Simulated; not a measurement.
# Na2BrCl: the cost of one run

Method: DFT PBE, scalar-relativistic, plane waves, PAW.

## 1. The starting structure

It takes space group R-3m (No. 166, trigonal). Conventional cell: a = 4.072 Å, b = 4.072 Å, c = 19.974 Å, α = 90.00°, β = 90.00°, γ = 120.00°. Na (site symmetry 3m) is surrounded by 3 Cl at 2.83 Å and 3 Br at 2.93 Å. Br (site symmetry -3m) is surrounded by 6 Na at 2.93 Å. Cl (site symmetry -3m) has 6 Na at 2.83 Å in its first shell of neighbours.

As a file:

```
Na Br Cl
1.0
     2.03602    1.17550    6.65812
    -2.03602    1.17550    6.65812
     0.00000   -2.35100    6.65812
Na Br Cl
2 1 1
Direct
  0.25419 0.25419 0.25419
  0.74581 0.74581 0.74581
  0.50000 0.50000 0.50000
  0.00000 0.00000 0.00000
```

This is candidate A: structure listed in a database for this formula (R-3m, No. 166).

(A quick probe on a coarse mesh, which set the mesh and smearing, is not shown.)

## 3. The relaxation (candidate A)

Input file input.yaml:

```yaml
crystal:
  lattice:
    - [2.0360244553, 1.1754992673, 6.6581171636]
    - [-2.0360244553, 1.1754992673, 6.6581171636]
    - [0.0, -2.3509985347, 6.6581171636]
  atoms:
    - { symbol: Na, position: [0.25419295, 0.25419295, 0.25419295] }
    - { symbol: Na, position: [0.74580705, 0.74580705, 0.74580705] }
    - { symbol: Br, position: [0.5, 0.5, 0.5] }
    - { symbol: Cl, position: [0.0, 0.0, 0.0] }
basis:
  ecutwfc: 420
kpoints:
  mp_grid: { grid: [6, 6, 6] }
hamiltonian:
  xc: pbe
scf:
  occupations: { method: gaussian, width: 0.02 }
output:
  forces: true
  stress: true
  eigenvalues: true
relax:
  adjacent_minimum: "off"
  f_tol: 0.01
  max_steps: 80
  cell: { stress_tol: 0.05 }
```

Command:

```console
dft run input.yaml --threads 1 --pin off --max-ram 2560MiB --backend cpu --events-out ev --progress --plain --runs-dir out
```

Q: Estimate wall time and peak memory on 1 thread of Arm Neoverse V2, shared host.

About 18 s, with a peak of 0.37 GiB.
